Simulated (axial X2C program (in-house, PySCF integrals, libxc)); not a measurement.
# All-electron X2C curves of AtSi

Aim: find the lowest determinant of AtSi, scan the bond at several levels and fit the constants, once spin-free and once with spin–orbit coupling.

Program: an in-house X2C program for linear molecules on PySCF integrals. Level of theory: all-electron X2C, At dyall-cv3z, Si dyall-v3z. These are calculated values, not measurements.

**1. The job**

The input, task.json:

```json
{"zs": [85, 14], "q": 0, "bas": ["dyall-cv3z", "dyall-v3z"], "levels": ["PBE0", "HF", "BHandHLYP"], "cc": true, "r0": 2.63, "thr": -1.0, "nmax": 90, "npts": 10, "nst": 2, "ntry": 6}
```

Keys: zs atomic numbers; q charge; bas basis sets; levels methods (HF also brings MP2); cc coupled cluster on or off; r0 starting distance in Å; thr threshold in hartree for freezing inner shells (an s shell follows its p shell); nmax most natural virtual spinors; npts points asked for on the curve; nst determinants followed; ntry starts of the search.

Launch:

```console
python so2c.py task.json out
```

Spin-free means the one-electron spin-free X2C Hamiltonian; two-component (2c) means X2C with spin–orbit coupling and atomic mean-field two-electron Coulomb and Gaunt terms. Basis: At dyall-cv3z contracted to [12s14p10d5f1g], Si dyall-v3z contracted to [8s7p2d1f]; Gaussian nuclei, density fitting. Masses: At 209.987 u, Si 27.977 u.

Notation: σ, π±, δ± give the projection m of an orbital's angular momentum (0, ±1, ±2), α and β its spin, Λ and M_S the sums; ω is the projection of a spinor's total angular momentum and Ω the sum. Logs are in hartree.

The results follow Hamiltonian by Hamiltonian and level by level.

**2. Which state to follow**

PBE0 moves the distance from 2.630 Å to 2.561 Å and compares determinants there.

Spin-free determinants:

```tsv
ΔE (eV)	state	open shells
0.00	M_S = 1/2, Λ = 1	beyond closed shells: π+α
2.28	M_S = 3/2, Λ = 0	beyond closed shells: σα, π+α, π-α
2.44	M_S = 1/2, Λ = 0	beyond closed shells: σα
3.00	M_S = 1/2, Λ = 0	beyond closed shells: σβ, π+α, π-α
3.03	M_S = 3/2, Λ = 1	beyond closed shells: 2 × π+α, π+β, 2 × π-α
3.54	M_S = 1/2, Λ = 2	beyond closed shells: σα, π+α, π+β
3.93	M_S = 1/2, Λ = 3	beyond closed shells: 2 × π+α, 2 × π+β, π-α
```

Two-component determinants:

```tsv
ΔE (eV)	state	open shells
0.00	Ω = 1/2	excess of +ω over −ω: ω = 1/2
0.27	Ω = 3/2	excess of +ω over −ω: ω = 3/2
2.42	Ω = 5/2	excess of +ω over −ω: ω = -1/2, 2 × ω = 3/2
2.58	Ω = 1/2	excess of +ω over −ω: 2 × ω = -1/2, ω = 3/2
3.20	Ω = 3/2	excess of +ω over −ω: ω = 3/2
3.23	Ω = 5/2	excess of +ω over −ω: 2 × ω = 1/2, ω = 3/2
3.32	Ω = 7/2	excess of +ω over −ω: ω = 1/2, 2 × ω = 3/2
```

**3. PBE0, spin-free**

State followed: M_S = 1/2, Λ = 1 (beyond closed shells: π+α). The scan is laid around 2.561 Å, a first estimate of the minimum, and this SCF restarts from the orbitals of the search.

The SCF at the reference distance of 2.561 Å:

```text
spin-free X2C-1e  PBE0
basis functions 194  fitting functions 1118  grid points 5081
iter        total energy     max residual
   1     -23163.639938737     4.32e-06
   2     -23163.639938739     2.73e-06
   3     -23163.639938739     1.87e-06
converged
one-electron -32113.45368974  Coulomb 9145.70176190  exact exchange -108.77348020  xc functional -333.00319958  nuclear repulsion 245.88866888
```

Along the bond, energies from the lowest point:

```tsv
R (Å)	E (eV)	μ (D)	HOMO (eV)	LUMO (eV)	iterations
2.228	0.7332	-1.16	-4.66	-2.89	11
2.330	0.2843	-0.70	-4.85	-3.06	11
2.407	0.1006	-0.33	-4.98	-3.19	11
2.484	0.0137	0.05	-5.12	-3.31	11
2.561	0.0000	0.43	-5.25	-3.44	3
2.651	0.0531	0.87	-5.40	-3.57	11
2.740	0.1594	1.31	-5.55	-3.71	11
2.856	0.3479	1.87	-5.72	-3.87	11
2.996	0.6250	2.53	-5.92	-4.07	11
3.201	1.0623	3.42	-6.16	-4.32	12
```

Dipoles are positive if Si is the positive end.

Outer orbitals at the reference distance:

| symmetry | occupied | ε (eV) | atomic character |
| --- | --- | --- | --- |
| σα | yes | -21.21 | 86% At s, 6% Si p, 4% Si s |
| σβ | yes | -21.17 | 86% At s, 6% Si p, 4% Si s |
| σα | yes | -13.25 | 70% Si s, 22% At p, 4% At s |
| σβ | yes | -12.36 | 65% Si s, 28% At p, 4% At s |
| σα | yes | -8.14 | 46% At p, 34% Si p, 15% Si s |
| π+α | yes | -8.05 | 79% At p, 18% Si p, 2% Si d |
| σβ | yes | -7.85 | 42% At p, 34% Si p, 21% Si s |
| π-α | yes | -7.85 | 84% At p, 13% Si p, 3% Si d |
| π-β | yes | -7.76 | 88% At p, 8% Si p, 3% Si d |
| π+β | yes | -7.76 | 88% At p, 8% Si p, 3% Si d |
| π+α | yes | -5.25 | 78% Si p, 17% At p, 3% At d |
| π-α | no | -3.44 | 83% Si p, 12% At p, 4% At d |
| π-β | no | -2.47 | 87% Si p, 8% At p, 4% At d |
| π+β | no | -2.47 | 87% Si p, 8% At p, 4% At d |
| σα | no | -1.08 | 49% Si p, 21% At p, 11% Si d |

PBE0 fields in the half plane through the axis: z from -2.4 to 4.8 Å across, distance from the axis 0.15 to 2.25 Å upwards; At lies at z = 0 and Si at z = 2.561 Å; the ELF is damped to zero where the density is low.

log10 density (e/bohr³). Ten even steps from ' ' (-4.25 ) to '@' (1.99 ):
```
      ....::::::::::::::::....::::::::......      
    ....::::::--------::::::::::::::::::::......  
  ....::::------------------------------::::....  
....::::----============------------------::::....
..::::----====++++++====================----::::..
..::----====++++**++++====================----::..
..::----==++**######**++======++****++====----::..
..::--====++**%%@@%%**++++====**%%%%**======--::::
```

ELF. Ten even steps from ' ' (0.00 ) to '@' (0.94 ):
```
        ..::--======::..      ..::------::..      
      ..--++********==--......::==******++--..    
    ..--++**########**==::::::==**%%%%%%##**--..  
    ::==**##%%%%######**==--==**%%@@@@@@@@##++::  
  ..--++######**++++****++==++**%%@@@@@@@@%%##==..
  ..--**##**==------==++******==::::##@@@@@@%%++..
  ::==****++==******--==**##==  ----  **@@@@%%**::
  ::==****==++--++--++--**##::--%%%%==::@@@@%%**::
```

Re = 2.539 Å, ωe = 334 cm⁻¹, ωexe = 0.958 cm⁻¹, Be = 0.106 cm⁻¹, De = 2.99 eV, μ = 0.31 D.

**4. HF, spin-free**

The SCF at the reference distance of 2.561 Å:

```text
spin-free X2C-1e  HF
basis functions 194  fitting functions 1118  grid points 5081
iter        total energy     max residual
   1     -23156.957179751     6.97e-01
   2     -23156.993383035     6.51e-03
   3     -23156.994469975     5.18e-03
   4     -23156.994724580     1.40e-03
   5     -23156.994811774     9.59e-04
   6     -23156.994844939     5.25e-04
   7     -23156.994853190     2.74e-04
   8     -23156.994855403     1.33e-04
   9     -23156.994856163     7.08e-05
  10     -23156.994856546     3.16e-05
  11     -23156.994856669     1.13e-05
  12     -23156.994856677     3.76e-06
  13     -23156.994856678     8.09e-07
converged
one-electron -32113.56693080  Coulomb 9145.91688795  exact exchange -435.23348270  xc functional 0.00000000  nuclear repulsion 245.88866888
```

Re = 2.575 Å, ωe = 320 cm⁻¹, ωexe = 0.888 cm⁻¹, Be = 0.103 cm⁻¹, De = 1.58 eV, μ = 1.16 D.

**5. BHandHLYP, spin-free**

Output at 2.561 Å:

```text
spin-free X2C-1e  BHandHLYP
basis functions 194  fitting functions 1118  grid points 5081
iter        total energy     max residual
   1     -23163.702017164     2.27e-01
   2     -23163.705399575     4.23e-03
   3     -23163.705402015     3.98e-03
   4     -23163.705597482     5.69e-04
   5     -23163.705607610     2.76e-04
   6     -23163.705610318     1.10e-04
   7     -23163.705611144     5.44e-05
   8     -23163.705611359     1.31e-05
   9     -23163.705611381     5.28e-06
  10     -23163.705611384     1.89e-06
  11     -23163.705611384     5.07e-07
converged
one-electron -32114.02044940  Coulomb 9146.30935381  exact exchange -217.57630571  xc functional -224.30687896  nuclear repulsion 245.88866888
```

Re = 2.552 Å, ωe = 326 cm⁻¹, ωexe = 0.942 cm⁻¹, Be = 0.1049 cm⁻¹, De = 2.68 eV, μ = 0.76 D.

**6. Correlated methods, spin-free**

Correlated methods: 11 electrons correlated (frozen shells, counted by type: At 5 s, 4 p, 3 d, 1 f; Si 2 s, 1 p), 203 virtual spinors in MP2, 90 natural virtuals in coupled cluster.

Output of the correlated part at 2.561 Å:

```text
correlated 11  virtual 203  natural virtual 90  E(MP2) -0.203970855  MP2 remainder -0.005949219
iter   CCSD correlation   residual
   1     -0.215625179   1.34e-01
   2     -0.223368330   5.58e-02
   3     -0.225271815   2.50e-02
   4     -0.225441258   9.68e-03
   5     -0.225524181   3.32e-03
   6     -0.225522709   1.48e-03
   7     -0.225523118   5.63e-04
   8     -0.225527070   1.89e-04
   9     -0.225525866   7.53e-05
  10     -0.225526141   3.55e-05
  11     -0.225525727   1.64e-05
  12     -0.225525783   7.72e-06
  13     -0.225525778   3.60e-06
(T) -0.011113601  T1 0.0312  D1 0.0529  max T2 0.086
```

T1 in the output is the amplitude norm over the root of the electron number; divide by √2 for the Lee–Taylor value.

MP2: Re = 2.542 Å, ωe = 337 cm⁻¹, Be = 0.1056 cm⁻¹, De = 2.79 eV.

CCSD: Re = 2.554 Å, ωe = 330 cm⁻¹, ωexe = 0.97 cm⁻¹, Be = 0.1047 cm⁻¹, De = 2.61 eV. T1 at Re = 0.022 (Lee–Taylor, the printed value over √2).

CCSD(T): Re = 2.555 Å, ωe = 330 cm⁻¹, ωexe = 0.982 cm⁻¹, Be = 0.1046 cm⁻¹, De = 2.76 eV. T1 at Re = 0.022 (Lee–Taylor, the printed value over √2).

**7. A higher determinant, spin-free**

State: M_S = 3/2, Λ = 0 (beyond closed shells: σα, π+α, π-α).

Output at the reference distance:

```text
spin-free X2C-1e  PBE0
basis functions 194  fitting functions 1118  grid points 5081
iter        total energy     max residual
   1     -23163.556175323     8.40e-06
   2     -23163.556175329     6.14e-06
   3     -23163.556175330     2.66e-06
converged
one-electron -32111.43589319  Coulomb 9143.80264012  exact exchange -108.78888293  xc functional -333.02270822  nuclear repulsion 245.88866888
```

```tsv
R (Å)	E above the lowest PBE0 point (eV)
2.228	3.012
2.330	2.578
2.407	2.399
2.484	2.307
2.561	2.279
2.651	2.301
2.740	2.359
2.856	2.458
2.996	2.585
```

Re = 2.566 Å, ωe = 280.9 cm⁻¹, ωexe = 2.5 cm⁻¹, Be = 0.1037 cm⁻¹, μ = -0.59 D. Te = 2.28 eV.

**8. The spin-free curves together**

Energy (eV) of the followed determinant, spin-free, from each level's lowest point:

```tsv
R (Å)	PBE0	HF	MP2	CCSD	CCSD(T)	BHandHLYP
2.228	0.733	0.883	0.771	n/a	n/a	0.778
2.330	0.284	0.380	0.303	0.331	0.334	0.315
2.407	0.101	0.161	0.110	0.128	0.130	0.121
2.484	0.014	0.042	0.017	0.026	0.027	0.024
2.561	0.000	0.000	0.000	0.000	0.000	0.000
2.651	0.053	0.023	0.051	0.041	0.040	0.042
2.740	0.159	0.104	0.157	0.137	0.135	0.137
2.856	0.348	0.264	0.347	0.315	0.311	0.312
2.996	0.625	0.512	0.628	n/a	n/a	0.575
3.201	1.062	n/a	n/a	n/a	n/a	0.995
```

**9. PBE0, 2c**

State followed: Ω = 1/2 (excess of +ω over −ω: ω = 1/2). The scan is laid around 2.561 Å, a first estimate of the minimum, and this SCF restarts from the orbitals of the search.

The SCF at the reference distance of 2.561 Å:

```text
two-component X2C + atomic mean field  PBE0
basis functions 194  fitting functions 1118  grid points 5081
iter        total energy     max residual
   1     -23174.639655663     6.68e-06
   2     -23174.639655667     5.24e-06
   3     -23174.639655668     3.08e-06
converged
one-electron -32099.34891782  Coulomb 9143.76398229  exact exchange -108.78483613  xc functional -333.15095010  nuclear repulsion 245.88866888  atomic mean-field constant -23.00760279
```

Along the bond, energies from the lowest point:

```tsv
R (Å)	E (eV)	μ (D)	HOMO (eV)	LUMO (eV)	iterations
2.228	0.7846	-1.60	-4.75	-2.66	11
2.330	0.3211	-1.19	-4.92	-2.83	11
2.407	0.1256	-0.88	-5.04	-2.95	11
2.484	0.0264	-0.56	-5.16	-3.08	11
2.561	0.0000	-0.25	-5.27	-3.20	3
2.651	0.0379	0.12	-5.40	-3.33	11
2.740	0.1284	0.47	-5.52	-3.46	11
2.856	0.2962	0.91	-5.67	-3.62	11
2.996	0.5470	1.41	-5.82	-3.79	12
3.201	0.9443	2.05	-6.01	-4.02	12
```

Dipoles are positive if Si is the positive end.

Outer spinors at the reference distance:

```json
{"ω": "1/2", "occupied": "yes", "ε (eV)": "-21.26", "atomic character": "86% At s, 6% Si p, 4% Si s", "λ mixture": "100% σ"}
{"ω": "-1/2", "occupied": "yes", "ε (eV)": "-21.24", "atomic character": "86% At s, 6% Si p, 4% Si s", "λ mixture": "100% σ"}
{"ω": "-1/2", "occupied": "yes", "ε (eV)": "-13.23", "atomic character": "65% Si s, 28% At p, 4% At s", "λ mixture": "98% σ, 2% π"}
{"ω": "1/2", "occupied": "yes", "ε (eV)": "-12.38", "atomic character": "55% Si s, 38% At p, 3% At s", "λ mixture": "95% σ, 5% π"}
{"ω": "-1/2", "occupied": "yes", "ε (eV)": "-9.76", "atomic character": "75% At p, 12% Si s, 9% Si p", "λ mixture": "64% π, 36% σ"}
{"ω": "1/2", "occupied": "yes", "ε (eV)": "-9.62", "atomic character": "70% At p, 18% Si s, 9% Si p", "λ mixture": "69% π, 31% σ"}
{"ω": "-1/2", "occupied": "yes", "ε (eV)": "-7.40", "atomic character": "58% At p, 30% Si p, 8% Si s", "λ mixture": "67% σ, 33% π"}
{"ω": "1/2", "occupied": "yes", "ε (eV)": "-7.30", "atomic character": "49% At p, 35% Si p, 13% Si s", "λ mixture": "72% σ, 28% π"}
{"ω": "-3/2", "occupied": "yes", "ε (eV)": "-7.14", "atomic character": "76% At p, 20% Si p, 3% Si d", "λ mixture": "100% π"}
{"ω": "3/2", "occupied": "yes", "ε (eV)": "-7.07", "atomic character": "86% At p, 10% Si p, 3% Si d", "λ mixture": "100% π"}
{"ω": "1/2", "occupied": "yes", "ε (eV)": "-5.27", "atomic character": "85% Si p, 10% At p, 3% At d", "λ mixture": "97% π, 3% σ"}
{"ω": "-3/2", "occupied": "no", "ε (eV)": "-3.20", "atomic character": "76% Si p, 19% At p, 4% At d", "λ mixture": "100% π"}
{"ω": "-1/2", "occupied": "no", "ε (eV)": "-2.37", "atomic character": "90% Si p, 5% At d, 4% At p", "λ mixture": "99% π, 1% σ"}
{"ω": "3/2", "occupied": "no", "ε (eV)": "-2.23", "atomic character": "84% Si p, 10% At p, 5% At d", "λ mixture": "100% π"}
{"ω": "-1/2", "occupied": "no", "ε (eV)": "-1.00", "atomic character": "49% Si p, 22% At p, 10% Si d", "λ mixture": "98% σ, 2% π"}
```

PBE0 fields in the half plane through the axis: z from -2.4 to 4.8 Å across, distance from the axis 0.15 to 2.25 Å upwards; At lies at z = 0 and Si at z = 2.561 Å; the ELF is damped to zero where the density is low.

log10 density (e/bohr³). Ten even steps from '0' (-4.25 ) to '9' (1.99 ):
```
0001122222222222222111000
0011222333322222222221110
0112233333333333333322110
1122334444443333333332211
1223344555444444444433221
1233445565544444444443321
1233456777654445665443321
1234456898655446886444322
```

ELF. Ten even steps from ' ' (0.00 ) to '@' (0.94 ):
```
        ..::----==--::..      ..::------::..      
      ..--==++****++==::......--==******++--..    
    ..--==**########**==--::--==##%%%%%%##**--..  
    ::==**############++==--==**%%@@@@@@@@##++::  
  ..--++**####**++++****++==++##%%@@@@@@@@%%##==..
  ::==**##**==--==--==++******==::::##@@@@@@%%++::
  ::==****++==******--==**##==  ----  **@@@@%%**::
  ::==****==++--++--++--**##::--%%%%==::@@@@%%**--
```

Re = 2.556 Å, ωe = 322 cm⁻¹, ωexe = 1 cm⁻¹, Be = 0.1046 cm⁻¹, De = 2.45 eV, μ = -0.27 D.

**10. HF, 2c**

The SCF at the reference distance of 2.561 Å:

```text
two-component X2C + atomic mean field  HF
basis functions 194  fitting functions 1118  grid points 5081
iter        total energy     max residual
   1     -23167.843213941     7.83e-01
   2     -23167.879302730     6.46e-03
   3     -23167.880399914     5.07e-03
   4     -23167.880666621     1.34e-03
   5     -23167.880769035     8.68e-04
   6     -23167.880816073     4.60e-04
   7     -23167.880830750     2.15e-04
   8     -23167.880835545     1.00e-04
   9     -23167.880837186     5.92e-05
  10     -23167.880837825     3.01e-05
  11     -23167.880838020     1.41e-05
  12     -23167.880838034     4.81e-06
  13     -23167.880838035     1.44e-06
converged
one-electron -32099.44187602  Coulomb 9143.95401454  exact exchange -435.27404264  xc functional 0.00000000  nuclear repulsion 245.88866888  atomic mean-field constant -23.00760279
```

No constants are quoted: the solution changes its character somewhere along the scan, so the fit is set aside.

**11. BHandHLYP, 2c**

The SCF at the reference distance of 2.561 Å:

```text
two-component X2C + atomic mean field  BHandHLYP
basis functions 194  fitting functions 1118  grid points 5081
iter        total energy     max residual
   1     -23174.670672350     2.64e-01
   2     -23174.674063430     4.21e-03
   3     -23174.674073047     3.95e-03
   4     -23174.674287158     6.66e-04
   5     -23174.674304878     4.14e-04
   6     -23174.674312713     1.91e-04
   7     -23174.674316401     9.28e-05
   8     -23174.674317345     2.03e-05
   9     -23174.674317420     1.19e-05
  10     -23174.674317427     3.09e-06
  11     -23174.674317428     8.61e-07
converged
one-electron -32099.90960383  Coulomb 9144.36347880  exact exchange -217.59794746  xc functional -224.41131102  nuclear repulsion 245.88866888  atomic mean-field constant -23.00760279
```

Re = 2.567 Å, ωe = 317 cm⁻¹, ωexe = 0.977 cm⁻¹, Be = 0.1036 cm⁻¹, De = 2.06 eV, μ = 0.20 D.

**12. Correlated methods, 2c**

Correlated methods: 11 electrons correlated (frozen shells, counted by type: At 5 s, 4 p, 3 d, 1 f; Si 2 s, 1 p), 203 virtual spinors in MP2, 90 natural virtuals in coupled cluster.

Output of the correlated part at 2.561 Å:

```text
correlated 11  virtual 203  natural virtual 90  E(MP2) -0.202512673  MP2 remainder -0.006141234
iter   CCSD correlation   residual
   1     -0.213523808   1.31e-01
   2     -0.221032990   5.38e-02
   3     -0.222791431   2.35e-02
   4     -0.222933002   8.86e-03
   5     -0.223004146   3.12e-03
   6     -0.223001819   1.49e-03
   7     -0.223003477   6.44e-04
   8     -0.223007131   2.88e-04
   9     -0.223005417   1.62e-04
  10     -0.223005969   9.65e-05
  11     -0.223005239   4.33e-05
  12     -0.223005649   1.85e-05
  13     -0.223005684   7.98e-06
  14     -0.223005721   3.25e-06
  15     -0.223005740   1.48e-06
(T) -0.010971582  T1 0.0301  D1 0.0597  max T2 0.073
```

MP2: No constants are quoted: the reference changes its character somewhere along the scan, so the fit is set aside.

CCSD: No constants are quoted: the reference changes its character somewhere along the scan, so the fit is set aside.

CCSD(T): No constants are quoted: the reference changes its character somewhere along the scan, so the fit is set aside.

**13. A higher determinant, 2c**

State: Ω = 3/2 (excess of +ω over −ω: ω = 3/2).

Output at the reference distance:

```text
two-component X2C + atomic mean field  PBE0
basis functions 194  fitting functions 1118  grid points 5081
iter        total energy     max residual
   1     -23174.629687457     2.92e-05
   2     -23174.629687413     4.77e-05
   3     -23174.629687489     6.16e-06
   4     -23174.629687490     3.39e-06
converged
one-electron -32099.59323977  Coulomb 9144.01768785  exact exchange -108.78545643  xc functional -333.14974523  nuclear repulsion 245.88866888  atomic mean-field constant -23.00760279
```

```tsv
R (Å)	E above the lowest PBE0 point (eV)
2.228	1.114
2.330	0.634
2.407	0.425
2.484	0.312
2.561	0.271
2.651	0.292
2.740	0.366
2.856	0.512
2.996	0.738
```

Re = 2.577 Å, ωe = 310 cm⁻¹, ωexe = 1.01 cm⁻¹, Be = 0.1029 cm⁻¹, μ = 0.30 D. Te = 0.27 eV.

**14. The 2c curves together**

Energy (eV) of the followed determinant, 2c, from each level's lowest point:

```tsv
R (Å)	PBE0	HF (jumps)	MP2 (its reference jumps)	CCSD (its reference jumps)	CCSD(T) (its reference jumps)	BHandHLYP
2.228	0.785	0.911	0.814	n/a	n/a	0.822
2.330	0.321	0.400	0.333	0.358	0.364	0.346
2.407	0.126	0.175	0.130	0.147	0.151	0.142
2.484	0.026	0.049	0.027	0.035	0.037	0.034
2.561	0.000	0.000	0.000	0.000	0.000	0.000
2.651	0.038	0.015	0.040	0.030	0.027	0.029
2.740	0.128	0.085	0.135	0.114	0.110	0.111
2.856	0.296	0.232	0.313	0.276	0.269	0.269
2.996	0.547	0.454	0.624	n/a	n/a	0.509
3.201	0.944	0.708	1.261	n/a	n/a	0.896
```

The whole job took 2.9 min on 1 thread, shared host.

**15. What came out**

Lowest determinant that the search found at its distance, spin-free: M_S = 1/2, Λ = 1 (beyond closed shells: π+α).

Lowest determinant that the search found at its distance, 2c: Ω = 1/2 (excess of +ω over −ω: ω = 1/2).

```json
{"Hamiltonian": "spin-free", "level": "PBE0", "Re (Å)": "2.539", "ωe (cm⁻¹)": "334", "De (eV)": "2.99", "μ (D)": "0.31"}
{"Hamiltonian": "spin-free", "level": "HF", "Re (Å)": "2.575", "ωe (cm⁻¹)": "320", "De (eV)": "1.58", "μ (D)": "1.16"}
{"Hamiltonian": "spin-free", "level": "MP2", "Re (Å)": "2.542", "ωe (cm⁻¹)": "337", "De (eV)": "2.79", "μ (D)": "n/a"}
{"Hamiltonian": "spin-free", "level": "CCSD", "Re (Å)": "2.554", "ωe (cm⁻¹)": "330", "De (eV)": "2.61", "μ (D)": "n/a"}
{"Hamiltonian": "spin-free", "level": "CCSD(T)", "Re (Å)": "2.555", "ωe (cm⁻¹)": "330", "De (eV)": "2.76", "μ (D)": "n/a"}
{"Hamiltonian": "spin-free", "level": "BHandHLYP", "Re (Å)": "2.552", "ωe (cm⁻¹)": "326", "De (eV)": "2.68", "μ (D)": "0.76"}
{"Hamiltonian": "2c", "level": "PBE0", "Re (Å)": "2.556", "ωe (cm⁻¹)": "322", "De (eV)": "2.45", "μ (D)": "-0.27"}
{"Hamiltonian": "2c", "level": "BHandHLYP", "Re (Å)": "2.567", "ωe (cm⁻¹)": "317", "De (eV)": "2.06", "μ (D)": "0.20"}
```

Dipoles are positive if Si is the positive end. No constants: 2c HF (the solution changes its character somewhere along the scan, so the fit is set aside); 2c MP2 (the reference changes its character somewhere along the scan, so the fit is set aside); 2c CCSD (the reference changes its character somewhere along the scan, so the fit is set aside); 2c CCSD(T) (the reference changes its character somewhere along the scan, so the fit is set aside).

Time per point (s) on 1 thread, shared host (2c runs); the times are rough: PBE0 0.92, BHandHLYP 1.

In words: At PBE0, going from spin-free to two-component changes Re by +17 mÅ, ωe by -3.4 %, so spin–orbit coupling matters for this bond. It costs about 1.6 times the time. De moves by -0.55 eV; both De rest on single-determinant atoms, which can miss part of an open shell's spin–orbit lowering.

De refers to At + Si, each in the lowest determinant found, which need not be this curve's own limit. The state is a single determinant with fixed occupations, the lowest that a limited PBE0 search found. Dissociation energies refer to the lowest single-determinant-based atoms at the same level and basis. Density functionals use the spin component along the axis (collinear). CCSD and (T) use frozen natural virtuals with an MP2 correction for the truncation. Some points did not converge and are left out. With the outer-core shells frozen, correlated bond lengths of heavy atoms tend to come out a few hundredths of an ångström too long. T1 at Re is 0.022 (Lee–Taylor), above the customary mark of 0.02.
